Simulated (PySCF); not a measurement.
**SrO (SMILES [O][Sr]): BLYP/def2-TZVPP (core potential)**

Aim: the vertical ionisation energy of SrO at BLYP/def2-TZVPP (core potential), from 2 runs. The job is set up through a Python script.

The calculation is run with PySCF 2.14.0.

3 further runs of the same task are left out: 3 set aside as unsound or not needed.

## (1) Starting point

SrO has 2 atoms, charge 0, and is taken as a singlet. As SMILES, `[O][Sr]`. The coordinates come from a PBE0-D4/def2-TZVP relaxation.

Bond lengths: O1–Sr2 1.912 Å.

## (2) The energy at BLYP/def2-TZVPP (core potential)

Input file input.xyz:

```xyz
2

O      0.000000     0.000000     0.045510
Sr     0.000000     0.000000     1.957660
```

Input file job.py:

```python
from pyscf import gto, dft

mol = gto.Mole()
mol.atom = 'input.xyz'
mol.max_memory = 1860
mol.verbose = 3
mol.basis = 'def2-tzvpp'
mol.ecp = {'Sr': 'def2-svp'}
mol.build()

myscf = dft.RKS(mol)
myscf.xc = 'blyp'
myscf.conv_tol = 1e-10
myscf.grids.level = 5
myscf.kernel()
if not myscf.converged:
    myscf = myscf.newton().run(myscf.mo_coeff, myscf.mo_occ)

e_tot = myscf.e_tot
print('E = %.10f Eh' % e_tot)
```

The run is started by

```sh
$ OMP_NUM_THREADS=1 python job.py
```

Log:

```text
converged SCF energy = -105.911875611205
E = -105.9118756112 Eh
```

Run time: 4.8 s. Hardware: 1 thread of Arm Neoverse V1, shared host; peak memory 0.32 GiB.

## (3) The doublet cation at the same level

Input file calc.py:

```python
from pyscf import gto, dft

mol = gto.Mole()
mol.atom = [
    ('O', (0.000000, 0.000000, 0.045510)),
    ('Sr', (-0.000000, -0.000000, 1.957660)),
]
mol.charge = 1
mol.max_memory = 1860
mol.basis = 'def2-tzvpp'
mol.verbose = 3
mol.ecp = {'Sr': 'def2-svp'}
mol.spin = 1
mol.build()

mf = dft.UKS(mol, xc='blyp')
mf.grids.level = 5
mf.conv_tol = 1e-10
mf.kernel()
if not mf.converged:
    mf = mf.newton().run(mf.mo_coeff, mf.mo_occ)

e_tot = mf.e_tot
print('Final energy', e_tot)
```

The run is started by

```sh
$ OMP_NUM_THREADS=1 python calc.py
```

Log:

```text
WARN: HOMO -0.56266359409984 >= LUMO -0.562663594099842

WARN: HOMO -0.263189494098991 >= LUMO -0.26318949409898

converged SCF energy = -105.658881306735  <S^2> = 0.75321986  2S+1 = 2.0032173
Final energy -105.65888130673451
```

It took 7.5 s on 1 thread of Arm Neoverse V1, shared host; peak memory 0.34 GiB.

## (4) Outcome

At BLYP/def2-TZVPP (core potential):

| quantity | value |
| --- | --- |
| singlet SrO: total energy | -105.91188 Eh |
| singlet SrO: dipole moment | 7.56 D |
| singlet SrO: HOMO energy | -3.57 eV |
| singlet SrO: LUMO energy | -2.34 eV |
| singlet SrO: HOMO–LUMO gap | 1.23 eV |
| doublet cation: total energy | -105.65888 Eh |
| doublet cation: HOMO energy (highest over α and β) | -11.62 eV |
| doublet cation: LUMO energy (lowest over α and β) | -10.61 eV |
| doublet cation: ⟨S²⟩ | 0.753 |
| vertical ionisation energy (to the doublet cation) | 6.884 eV |

In words: The vertical ionisation energy comes to 6.88 eV (664 kJ/mol). The negative HOMO energy of the first species, 3.57 eV, lies 3.31 eV below that difference.
